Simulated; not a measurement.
# Cd2TeO (ordered alloy on wurtzite lattice): Wannier functions and tight-binding models, part 3 of 4

Aim: build maximally localised Wannier functions for Cd2TeO (ordered alloy on wurtzite lattice) from several sets of trial orbitals, and check spreads and centres. The runs, in order: PBE, anion s p, 6×6×4; PBE, anion s p, 6×6×2; PBE, anion p, 6×6×4; PBE, all s p, disentangled, 6×6×4; PBE, metal d and anion p, 6×6×4; PBE, metal d and anion p, disentangled, 6×6×4; PBE, metal d, 6×6×4; r2SCAN, anion s p, 6×6×4; r2SCAN, metal d and anion p, 6×6×4; r2SCAN, all s p, disentangled, 6×6×4 (level, trial orbitals, Wannier mesh).

Plane waves, PAW; no spin-orbit coupling unless a run is so named. The steps go on from the part before.

## (7) PBE, metal d and anion p, disentangled, 6×6×4

File input.yaml:

```yaml
crystal:
  lattice:
    - [4.0362731999, 0.0, 0.0]
    - [-2.0181365999, 3.4955151277, 0.0]
    - [0.0, 0.0, 6.930960447]
  atoms:
    - { symbol: O, position: [0.6666666667, 0.3333333333, 0.0047225656] }
    - { symbol: Te, position: [0.3333333333, 0.6666666667, 0.4819767945] }
    - { symbol: Cd, position: [0.6666666667, 0.3333333333, 0.6938280358] }
    - { symbol: Cd, position: [0.3333333333, 0.6666666667, 0.0694726041] }
kpoints:
  mp_grid: { grid: [6, 6, 4] }
  band_path:
    path:
      - [[0.0, 0.0, 0.0], [0.5, 5.296054615734e-17, -3.138092333648e-18], [0.3333333333333, 0.3333333333333, -2.092061555765e-18], [0.0, 0.0, 0.0], [2.299670567927e-36, 1.804316657513e-35, 0.5], [0.5, 5.322584945324e-17, 0.5], [0.3333333333333, 0.3333333333333, 0.5], [2.299670567927e-36, 1.804316657513e-35, 0.5]]
      - [[0.5, 5.322584945324e-17, 0.5], [0.5, 5.296054615734e-17, -3.138092333648e-18]]
      - [[0.3333333333333, 0.3333333333333, 0.5], [0.3333333333333, 0.3333333333333, -2.092061555765e-18]]
    npoints: 10
hamiltonian:
  xc: pbe
scf:
  occupations: { method: fermi_dirac, width: 0.02 }
  n_extra_bands: 16
output:
  forces: false
  stress: false
  eigenvalues: true
  wannier:
    kmesh: [6, 6, 4]
    projections:
      - { species: Cd, l: d, shell: 4 }
      - { species: O, l: p, shell: 2 }
      - { species: Te, l: p, shell: 5 }
    minimise: true
    write_hr: true
    conv_tol: 1.0e-08
    max_iter: 3000
    disentanglement: { window: [-0.52, 18.48], frozen_window: [3.48, 10.48] }
```

The run is started by

```console
dft run input.yaml --threads 4 --pin off --max-ram 3686MiB --backend cpu --events-out ev --progress --plain --runs-dir out
```

Output:

```text
Warning: RAYON_NUM_THREADS=4 ignored (pool sized by the plan → 4); use --threads N
scf.n_extra_bands = 16 over 31 filled bands (N_el = 62.0): the run solves 47 bands
Engine: dft, x86_64-unknown-linux-gnu
Pseudopotentials: kind: paw
Pseudopotential: O, paw, valence charge 6, recommended cutoff 420 eV (normal), O.paw
Pseudopotential: Te, paw, valence charge 16, recommended cutoff 420 eV (normal), Te.paw
Pseudopotential: Cd, paw, valence charge 20, recommended cutoff 420 eV (normal), Cd.paw
Functional definition: PBE
  parameter kappa = 0.804
  parameter beta = 0.06672455060314922
  exchange = pbe_x(kappa = kappa, mu = beta*pi^2/3)
  correlation = pbe_c(beta = beta)
Crystal: 4 atoms, lattice volume = 97.788 Å³
Basis set: ecut = 420 eV, 1919 PW (Γ)
Bands: 47, of which v1, the nominal top of the filled ones, is band 31 counted from 1 (30 counted from 0)
Symmetry: 6 space group operations
Space group: P3m1 (ITA 156), of the structure as read, at distance tolerance 4.6e-5 Å
k-points: 24 of 144 (time reversal used)
Non-local potential: O, projectors of the file, l = 0: 2, l = 1: 2, l = 2: 1
Non-local potential: Te, projectors of the file, l = 0: 2, l = 1: 2, l = 2: 2, l = 3: 2
Non-local potential: Cd, projectors of the file, l = 0: 3, l = 1: 2, l = 2: 2, l = 3: 1
PAW form: soft (Blöchl's): semilocal exchange-correlation on the pseudo side does not see the compensation charge
PAW one-centre angular grid: O, 110 points (default); XC on 64 Gauss nodes
PAW one-centre angular grid: Te, 590 points (default); XC on 64 Gauss nodes
PAW one-centre angular grid: Cd, 590 points (default); XC on 64 Gauss nodes
Initial density: superposition of atomic densities (neutral atoms: chi_scale 0, normalization atom), corrected by the library's trained network
Initial wavefunctions: pseudopotential atomic-orbital guess
Functional: x = pbe(κ = 0.804, μ = 0.2195149727645171), c = pbe(β = 0.06672455060314922)
SCF iter   1: F=—  HF=-24055.829204 eV  |F-HF|=—  |Δ(HF+E_count)|=         —  Δρ=1.93e-3  dr2=7.36e-3  ethr=1.77e-3  ⟨swp⟩=6.2  Hψ=4752  notcnv=0  defer=140
preconditioner: auto → LDOS  [insulator: Δε(μ)=0.165 eV  Ē_g=15.914 eV  σ=0.020 eV  W_gap=0.90  n_scr=22 (ndim 8)  ℏωp=22.5 eV  f_vac=0.133  D(μ)=0.67/eV (n_scr^D=2)  ε∞_Penn≈3.0  β→1.0]
SCF iter   2: F=—  HF=-24055.832797 eV  |F-HF|=—  |Δ(HF+E_count)|=   3.59e-3  Δρ=4.23e-3  dr2=3.04e-2  ethr=1.19e-5  ⟨swp⟩=2.8  Hψ=2105  notcnv=0  defer=227
SCF iter   3: F=—  HF=-24055.828315 eV  |F-HF|=—  |Δ(HF+E_count)|=   4.48e-3  Δρ=3.88e-4  dr2=3.41e-4  ethr=1.19e-5  ⟨swp⟩=2.4  Hψ=1531  notcnv=0  defer=227
SCF iter   4: F=—  HF=-24055.828295 eV  |F-HF|=—  |Δ(HF+E_count)|=   2.06e-5  Δρ=3.93e-4  dr2=1.61e-4  ethr=5.50e-7  ⟨swp⟩=2.0  Hψ=1282  notcnv=0  defer=227
SCF iter   5: F=—  HF=-24055.828265 eV  |F-HF|=—  |Δ(HF+E_count)|=   2.94e-5  Δρ=8.81e-5  dr2=1.01e-5  ethr=2.59e-7  ⟨swp⟩=2.0  Hψ=1348  notcnv=0  defer=227
SCF iter   6: F=—  HF=-24055.828260 eV  |F-HF|=—  |Δ(HF+E_count)|=   5.61e-6  Δρ=1.18e-5  dr2=2.19e-7  ethr=1.62e-8  ⟨swp⟩=2.0  Hψ=1555  notcnv=0  defer=227
SCF iter   7: F=-24055.828260 eV  HF=-24055.828260 eV  |F-HF|=1.82e-10  |Δ(HF+E_count)|=   4.06e-8  Δρ=4.56e-6  dr2=2.12e-8  ethr=1.61e-10  ⟨swp⟩=12.0  Hψ=5739  notcnv=0
SCF 1 converged in 7 iterations: F = -24055.828260 eV  dr2 = 2.12e-8
NSCF: frozen V_eff on 93 k-points
NSCF: frozen V_eff on 26 k-points
WARN: eigensolver did not converge (k=24): 1 band(s) unlocked after 20 sweeps at ethr=3.19e-12 eV (storage-precision floor; scheduled 1.00e-12 eV) (lowest unlocked band 46, counted from 0; max residual 1.24e-5 eV among the unlocked bands, 1.24e-5 eV over every band; other slots of this pass that fall short are told together in one closing line; warning suppressed until the next SCF loop or pass starts)
the Wannier pass solved 26 of the 144 points of its mesh, and has the states at the others by symmetry: states obtained by the crystal's operations at points that were solved too leave a residual of 4.15e-13 eV (read by the count's bands and the next), within 5.56e-6 eV
SCF converged after 7 iterations
Free energy (F): -24055.828260 eV
Harris-Foulkes:  -24055.828260 eV  (|F-HF|=1.82e-10)
Internal energy: -24055.826627 eV  (E = F + TS)
E sigma→0 (E₀):  -24055.827443 eV
Entropy (-TS):   -0.001633 eV (-0.408 meV/atom)
Fermi energy:    9.179517 eV
--- Per-component energies (eV) ---
  E_band       = -1228.542282
  E_kinetic    = 1363.042490
  E_local      = -9067.866941  (includes V_loc(G=0)·N_el)
  E_nonlocal   = -193.859653
  E_hartree    = 4403.825123
  E_xc         = -550.610763
  E_vxc        = -640.242866  (∫ρ·V_xc dr)
  E_paw        = -12987.575135  (= ΣΔE_a)
  E_vpaw       = -1497.270297  (= ΣTr[D̂ρ^β])
  E_aug_tail   = 0.002197  (compensation charges beyond the density's cutoff)
  E_ewald      = -7022.783945
  E_smearing   = -0.001633  (= −TS)
  E_closure    = -0.000000  (closes the sum)
  Σ components = -24055.828260   (vs F -24055.828260, Δ=0.00e0)
--- Band table (eV; the first three rows and the last of 24) ---
  k-point 0: bands = ["-93.2452", "-93.2423", "-54.3977", "-54.3471", "-54.3471", "-54.2831", "-54.2831", "-54.2452", "-27.2692", "-27.2477", "-27.2477", "-27.1808", "-27.1808", "-8.6814", "-2.6074", "0.4389", "0.4389", "0.4900", "0.5701", "0.5701", "0.8030", "0.8030", "0.9381", "0.9381", "0.9614", "3.7596", "6.7881", "6.7881", "7.2001", "7.6651", "9.4812", "9.4812", "12.6559", "14.9985", "15.3754", "15.3754", "15.8049", "17.1100", "17.1100", "18.1001", "18.4520", "18.7357", "18.7357", "20.2254", "20.2254", "20.6122", "23.3494"]
  k-point 1: bands = ["-93.2452", "-93.2423", "-54.3977", "-54.3471", "-54.3471", "-54.2831", "-54.2831", "-54.2452", "-27.2692", "-27.2477", "-27.2477", "-27.1808", "-27.1808", "-8.6805", "-2.5949", "0.4422", "0.4422", "0.5044", "0.5602", "0.5602", "0.7986", "0.8131", "0.8131", "0.9338", "0.9338", "4.1600", "6.3160", "6.8006", "6.8006", "8.6611", "9.4673", "9.4673", "12.2723", "13.7637", "15.3559", "15.3559", "16.6113", "16.8336", "16.8336", "18.1119", "19.1412", "19.1412", "19.3828", "20.7132", "20.7132", "20.9481", "22.9977"]
  k-point 2: bands = ["-93.2452", "-93.2423", "-54.3977", "-54.3471", "-54.3471", "-54.2831", "-54.2831", "-54.2451", "-27.2692", "-27.2477", "-27.2477", "-27.1808", "-27.1808", "-8.6795", "-2.5820", "0.4463", "0.4463", "0.5499", "0.5499", "0.5750", "0.5971", "0.8239", "0.8239", "0.9286", "0.9286", "4.7651", "5.5845", "6.8132", "6.8132", "9.4533", "9.4533", "9.5221", "11.4249", "13.4165", "15.3401", "15.3401", "16.6239", "16.6239", "16.6820", "18.2063", "19.4882", "19.4882", "20.1465", "21.7405", "21.7405", "21.7451", "22.3588"]
  k-point 23: bands = ["-93.2452", "-93.2423", "-54.3976", "-54.3475", "-54.3475", "-54.2836", "-54.2835", "-54.2451", "-27.2671", "-27.2484", "-27.2483", "-27.1786", "-27.1785", "-8.5820", "-1.9037", "0.4707", "0.4934", "0.5992", "0.7201", "0.7551", "0.8125", "0.8574", "0.9132", "1.2310", "1.4272", "4.3278", "4.6590", "5.4212", "6.3662", "6.4564", "7.5405", "11.3990", "12.0917", "12.6463", "12.6650", "15.4352", "16.5198", "17.2542", "17.7441", "18.1519", "18.2505", "19.1340", "21.9336", "22.6814", "22.9215", "24.3262", "25.9305"]
Wannier search: line search 1 of at most 3000: gauge-dependent spread (as the search counts it) 13.0573043 Å², largest recent change 2.3e0 Å² and fall left 1.3e-1 Å² against conv_tol 1.0e-8 Å², 0 stops escaped
WARN: <dir> 266 periodic images of 262 elements of H(R) lie 4.88e-4 to 1.95e-3 Å beyond their element's nearest image, near the 9.77e-4 Å window within which an element is shared among its images; whether they share it moves the interpolated H(k) by 2.6e-2 eV (Frobenius norm, root mean square over the Brillouin zone); at the model's own mesh points H(k) does not change
```

It took 8.3 s on 4 threads of Intel Xeon 6975P-C (Granite Rapids), shared host; peak memory 0.59 GiB.

The eigensolver's warning concerns residuals under 0.0001 eV, too small to move the results.

The windows are typed on the program's own energy scale, on which the last band filled by count tops at 9.48 eV (the bands overlap, so it is not filled everywhere).

The head of wannier.spreads.toml:

```toml
omega_i_ang2 = 23.778874645873657
omega_d_ang2 = 0.17359512251837372
omega_od_ang2 = 2.2687461456182736
omega_total_ang2 = 26.221215914010305
least_projectability = 2.4926895717571368e-6
b_vectors_match_mmn = true
n_iter = 80
converged = true
rejected_fitted_steps = 4
dis_converged = true
dis_n_iter = 700
dis_n_moved = 0
dis_level_miss = 0.009090477029823591
```

The functions (centres in Å, on-site energies from the highest level of the last filled band):

| n | x | y | z | spread (Å²) | on-site (eV) | nearest atoms | distance (Å) |
| --- | --- | --- | --- | --- | --- | --- | --- |
| 1 | 2.017 | 1.165 | 6.099 | 4.605 | -2.070 | O1 | 0.87 |
| 2 | 2.042 | 1.179 | 4.832 | 0.762 | -8.266 | Cd3 | 0.04 |
| 3 | 1.995 | 1.152 | 4.832 | 0.763 | -8.268 | Cd3 | 0.04 |
| 4 | 2.007 | 1.185 | 4.786 | 0.784 | -8.385 | Cd3 | 0.03 |
| 5 | 2.030 | 1.145 | 4.786 | 0.784 | -8.385 | Cd3 | 0.03 |
| 6 | -0.008 | 2.326 | 0.473 | 0.558 | -8.522 | Cd4 | 0.01 |
| 7 | 0.031 | 2.348 | 0.494 | 0.653 | -8.297 | Cd4 | 0.04 |
| 8 | 0.000 | 2.295 | 0.494 | 0.653 | -8.297 | Cd4 | 0.04 |
| 9 | -0.031 | 2.348 | 0.494 | 0.653 | -8.297 | Cd4 | 0.04 |
| 10 | 0.008 | 2.335 | 0.473 | 0.558 | -8.522 | Cd4 | 0.01 |
| 11 | 2.330 | 1.345 | 0.069 | 2.128 | -3.223 | O1 | 0.36 |
| 12 | 1.706 | 1.345 | 0.069 | 2.127 | -3.223 | O1 | 0.36 |
| 13 | 2.018 | 0.805 | 0.069 | 2.127 | -3.223 | O1 | 0.36 |
| 14 | -0.013 | 2.323 | 3.216 | 3.331 | -3.547 | Te2 | 0.13 |
| 15 | 0.068 | 2.232 | 3.528 | 2.869 | -2.902 | Te2 | 0.22 |
| 16 | -0.051 | 2.438 | 3.528 | 2.869 | -2.902 | Te2 | 0.22 |

The least projectability is 0.00: some state is hardly reached by the trial orbitals.

## (8) PBE, metal d, 6×6×4

Edit input.yaml of step 7 so:

```diff
@@ -22,3 +22,3 @@
   occupations: { method: fermi_dirac, width: 0.02 }
-  n_extra_bands: 16
+  n_extra_bands: 6
 output:
@@ -29,6 +29,3 @@
     kmesh: [6, 6, 4]
-    projections:
-      - { species: Cd, l: d, shell: 4 }
-      - { species: O, l: p, shell: 2 }
-      - { species: Te, l: p, shell: 5 }
+    projections: [{ species: Cd, l: d, shell: 4 }]
     minimise: true
@@ -37,2 +34,5 @@
     max_iter: 3000
-    disentanglement: { window: [-0.52, 18.48], frozen_window: [3.48, 10.48] }
+  write_density: true
+  write_potential: true
+  elf: true
+  volumetric_format: npy
```

The run is started by

```console
dft run input.yaml --threads 4 --pin off --max-ram 3686MiB --backend cpu --events-out ev --progress --plain --runs-dir out
```

Output, shortened:

```text
Warning: RAYON_NUM_THREADS=4 ignored (pool sized by the plan → 4); use --threads N
scf.n_extra_bands = 6 over 31 filled bands (N_el = 62.0): the run solves 37 bands
[...]
[... 4 set-up lines as earlier in the session ...]
[...]
SCF converged after 7 iterations
Free energy (F): -24055.828260 eV
[...]
E sigma→0 (E₀):  -24055.827443 eV
Entropy (-TS):   -0.001633 eV (-0.408 meV/atom)
Fermi energy:    9.179517 eV
[...]
--- Band table (eV; the first three rows and the last of 24) ---
[...]
Wannier search: line search 1 of at most 3000: gauge-dependent spread (as the search counts it) 0.1475866 Å², largest recent change 9.2e-3 Å² and fall left 3.2e-6 Å² against conv_tol 1.0e-8 Å², 0 stops escaped
```

Run time: 4.5 s. Hardware: 4 threads of Intel Xeon 6975P-C (Granite Rapids), shared host; peak memory 0.56 GiB.

wannier.win, as written (k points left out):

```
! dft wannier90 interface
! projections by site (counted from 0) and shell: 2 4D, 3 4D
! states of the run's bands (counted from 1): 16-25
! their least projectability: 0.7102
num_bands = 10
num_wann  = 10
num_iter  = 2000
conv_tol = 1e-8
conv_window = 5
guiding_centres = true
write_hr = true

begin unit_cell_cart
Ang
  4.036273199884004  -2.886751587487662e-11  0.0
  -2.018136599917002  3.4955151277282868  0.0
  0.0  0.0  6.930960447
end unit_cell_cart

begin atoms_frac
O  0.6666666666666666  0.33333333333333326  0.0047225656
Te  0.3333333333333333  0.6666666666666666  0.4819767945
Cd  0.6666666666666666  0.33333333333333326  0.6938280358
Cd  0.3333333333333333  0.6666666666666666  0.0694726041
end atoms_frac

mp_grid = 6 6 4
```

wannier.win names the bands that the functions span: 16-25 (counted from 1; 31 are filled by count, though the bands overlap).

The head of wannier.spreads.toml:

```toml
omega_i_ang2 = 9.335891379784911
omega_d_ang2 = 0.013246653559601126
omega_od_ang2 = 0.11370977593198686
omega_total_ang2 = 9.4628478092765
least_projectability = 0.7102471343761227
b_vectors_match_mmn = true
n_iter = 41
converged = true
rejected_fitted_steps = 3
```

The functions (centres in Å, on-site energies from the highest level of the last filled band):

| n | x | y | z | spread (Å²) | on-site (eV) | nearest atoms | distance (Å) |
| --- | --- | --- | --- | --- | --- | --- | --- |
| 1 | 2.018 | 1.165 | 4.914 | 0.969 | -8.730 | Cd3 | 0.10 |
| 2 | 2.015 | 1.253 | 4.709 | 1.471 | -8.709 | Cd3 | 0.13 |
| 3 | 2.022 | 1.077 | 4.709 | 1.471 | -8.709 | Cd3 | 0.13 |
| 4 | 2.016 | 1.165 | 4.817 | 0.702 | -8.754 | Cd3 | 0.01 |
| 5 | 2.020 | 1.166 | 4.817 | 0.702 | -8.754 | Cd3 | 0.01 |
| 6 | -0.005 | 2.328 | 0.580 | 1.207 | -8.786 | Cd4 | 0.10 |
| 7 | 0.017 | 2.305 | 0.463 | 0.822 | -8.635 | Cd4 | 0.04 |
| 8 | -0.012 | 2.358 | 0.463 | 0.822 | -8.635 | Cd4 | 0.04 |
| 9 | -0.002 | 2.336 | 0.480 | 0.649 | -8.707 | Cd4 | 0.01 |
| 10 | 0.002 | 2.324 | 0.480 | 0.649 | -8.707 | Cd4 | 0.01 |

## (9) r2SCAN, anion s p, 6×6×4

Edit input.yaml of step 8 so:

```diff
@@ -19,3 +19,3 @@
 hamiltonian:
-  xc: pbe
+  xc: r2scan
 scf:
@@ -29,3 +29,7 @@
     kmesh: [6, 6, 4]
-    projections: [{ species: Cd, l: d, shell: 4 }]
+    projections:
+      - { species: O, l: s, shell: 2 }
+      - { species: O, l: p, shell: 2 }
+      - { species: Te, l: s, shell: 5 }
+      - { species: Te, l: p, shell: 5 }
     minimise: true
@@ -34,5 +38 @@
     max_iter: 3000
-  write_density: true
-  write_potential: true
-  elf: true
-  volumetric_format: npy
```

The run is started by

```console
dft run input.yaml --threads 4 --pin off --max-ram 3686MiB --backend cpu --events-out ev --progress --plain --runs-dir out
```

Output, shortened:

```text
Warning: RAYON_NUM_THREADS=4 ignored (pool sized by the plan → 4); use --threads N
scf.n_extra_bands = 6 over 31 filled bands (N_el = 62.0): the run solves 37 bands
[...]
[... 1 set-up line as earlier in the session ...]
Pseudopotential: O, paw, valence charge 6, recommended cutoff 500 eV (meta_gga), O.paw
Pseudopotential: Te, paw, valence charge 16, recommended cutoff 500 eV (meta_gga), Te.paw
Pseudopotential: Cd, paw, valence charge 20, recommended cutoff 500 eV (meta_gga), Cd.paw
[...]
SCF converged after 8 iterations
Free energy (F): -24099.600570 eV
[...]
E sigma→0 (E₀):  -24099.600033 eV
Entropy (-TS):   -0.001074 eV (-0.269 meV/atom)
Fermi energy:    8.974784 eV
[...]
--- Band table (eV; the first three rows and the last of 24) ---
[...]
Wannier search: line search 1 of at most 3000: gauge-dependent spread (as the search counts it) 2.7355009 Å², largest recent change 4.8e-1 Å² and fall left 9.4e-3 Å² against conv_tol 1.0e-8 Å², 0 stops escaped
```

Wall time 10 s (4 threads of Intel Xeon 6975P-C (Granite Rapids), shared host); peak memory 0.76 GiB.

wannier.win names the bands that the functions span: 14-15, combinations of 26-32 (counted from 1; 31 are filled by count, though the bands overlap). Combinations are drawn from entangled bands, so such a model needn't follow any one band.

The head of wannier.spreads.toml:

```toml
omega_i_ang2 = 15.448896512246733
omega_d_ang2 = 0.02337755540642475
omega_od_ang2 = 0.8436293093711054
omega_total_ang2 = 16.315903377024263
least_projectability = 0.6693802251875763
b_vectors_match_mmn = true
n_iter = 27
converged = true
rejected_fitted_steps = 0
```

The functions (centres in Å, on-site energies from the highest level of the last filled band):

| n | x | y | z | spread (Å²) | on-site (eV) | nearest atoms | distance (Å) |
| --- | --- | --- | --- | --- | --- | --- | --- |
| 1 | 2.018 | 1.165 | -0.442 | 1.397 | -6.585 | O1 | 0.48 |
| 2 | 1.690 | 1.355 | 0.084 | 1.293 | -7.983 | O1 | 0.38 |
| 3 | 2.346 | 1.355 | 0.084 | 1.293 | -7.983 | O1 | 0.38 |
| 4 | 2.018 | 0.786 | 0.084 | 1.293 | -7.983 | O1 | 0.38 |
| 5 | -0.549 | 2.013 | 3.702 | 2.635 | -5.008 | Te2 | 0.73 |
| 6 | 0.000 | 2.330 | 2.793 | 3.136 | -5.558 | Te2 | 0.55 |
| 7 | 0.549 | 2.013 | 3.702 | 2.635 | -5.008 | Te2 | 0.73 |
| 8 | 0.000 | 2.965 | 3.702 | 2.635 | -5.008 | Te2 | 0.73 |

## (10) r2SCAN, metal d and anion p, 6×6×4

Edit input.yaml of step 9 so:

```diff
@@ -30,5 +30,4 @@
     projections:
-      - { species: O, l: s, shell: 2 }
+      - { species: Cd, l: d, shell: 4 }
       - { species: O, l: p, shell: 2 }
-      - { species: Te, l: s, shell: 5 }
       - { species: Te, l: p, shell: 5 }
```

The run is started by

```console
dft run input.yaml --threads 4 --pin off --max-ram 3686MiB --backend cpu --events-out ev --progress --plain --runs-dir out
```

Output, shortened:

```text
Warning: RAYON_NUM_THREADS=4 ignored (pool sized by the plan → 4); use --threads N
scf.n_extra_bands = 6 over 31 filled bands (N_el = 62.0): the run solves 37 bands
[...]
[... 4 set-up lines as earlier in the session ...]
Functional definition: r2SCAN
[...]
Crystal: 4 atoms, lattice volume = 97.788 Å³
[...]
Wannier search: line search 1 of at most 3000: gauge-dependent spread (as the search counts it) 0.8564285 Å², largest recent change 3.9e-1 Å² and fall left 2.9e-4 Å² against conv_tol 1.0e-8 Å², 0 stops escaped
Wannier search: line search 100 of at most 3000: gauge-dependent spread (as the search counts it) 0.8525013 Å², largest recent change 9.5e-7 Å² and fall left 2.2e-8 Å² against conv_tol 1.0e-8 Å², 1 stop escaped
WARN: <dir> 628 periodic images of 592 elements of H(R) lie 4.88e-4 to 1.95e-3 Å beyond their element's nearest image, near the 9.77e-4 Å window within which an element is shared among its images; whether they share it moves the interpolated H(k) by 2.3e-3 eV (Frobenius norm, root mean [...]
```

Wall time 12 s (4 threads of Intel Xeon 6975P-C (Granite Rapids), shared host); peak memory 0.83 GiB.

wannier.win names the bands that the functions span: 16-25, combinations of 26-32 (counted from 1; 31 are filled by count, though the bands overlap). Combinations are drawn from entangled bands, so such a model needn't follow any one band.

The head of wannier.spreads.toml:

```toml
omega_i_ang2 = 18.8198366984152
omega_d_ang2 = 0.01510379939764312
omega_od_ang2 = 0.837396763193923
omega_total_ang2 = 19.672337261006767
least_projectability = 0.7212852507390473
b_vectors_match_mmn = true
n_iter = 121
converged = true
rejected_fitted_steps = 3
```

The functions (centres in Å, on-site energies from the highest level of the last filled band):

| n | x | y | z | spread (Å²) | on-site (eV) | nearest atoms | distance (Å) |
| --- | --- | --- | --- | --- | --- | --- | --- |
| 1 | 2.030 | 1.158 | 4.761 | 0.924 | -8.649 | Cd3 | 0.05 |
| 2 | 2.010 | 1.170 | 4.762 | 0.902 | -8.678 | Cd3 | 0.05 |
| 3 | 1.990 | 1.182 | 4.798 | 0.664 | -8.755 | Cd3 | 0.03 |
| 4 | 2.018 | 1.137 | 4.799 | 0.638 | -8.797 | Cd3 | 0.03 |
| 5 | 2.043 | 1.179 | 4.799 | 0.637 | -8.797 | Cd3 | 0.03 |
| 6 | 0.001 | 2.330 | 0.516 | 0.800 | -8.838 | Cd4 | 0.03 |
| 7 | -0.001 | 2.331 | 0.491 | 0.567 | -8.990 | Cd4 | 0.01 |
| 8 | 0.001 | 2.330 | 0.491 | 0.567 | -8.990 | Cd4 | 0.01 |
| 9 | 0.013 | 2.323 | 0.480 | 0.564 | -8.753 | Cd4 | 0.02 |
| 10 | -0.013 | 2.338 | 0.480 | 0.564 | -8.753 | Cd4 | 0.02 |
| 11 | 2.019 | 1.165 | -0.093 | 1.312 | -4.229 | O1 | 0.13 |
| 12 | 1.964 | 1.200 | 0.032 | 1.263 | -4.218 | O1 | 0.06 |
| 13 | 2.070 | 1.131 | 0.032 | 1.263 | -4.218 | O1 | 0.06 |
| 14 | 0.012 | 2.323 | 3.178 | 3.247 | -3.914 | Te2 | 0.16 |
| 15 | -0.069 | 2.229 | 3.554 | 2.879 | -2.973 | Te2 | 0.25 |
| 16 | 0.053 | 2.442 | 3.554 | 2.879 | -2.973 | Te2 | 0.25 |

[end of part 3 of 4]
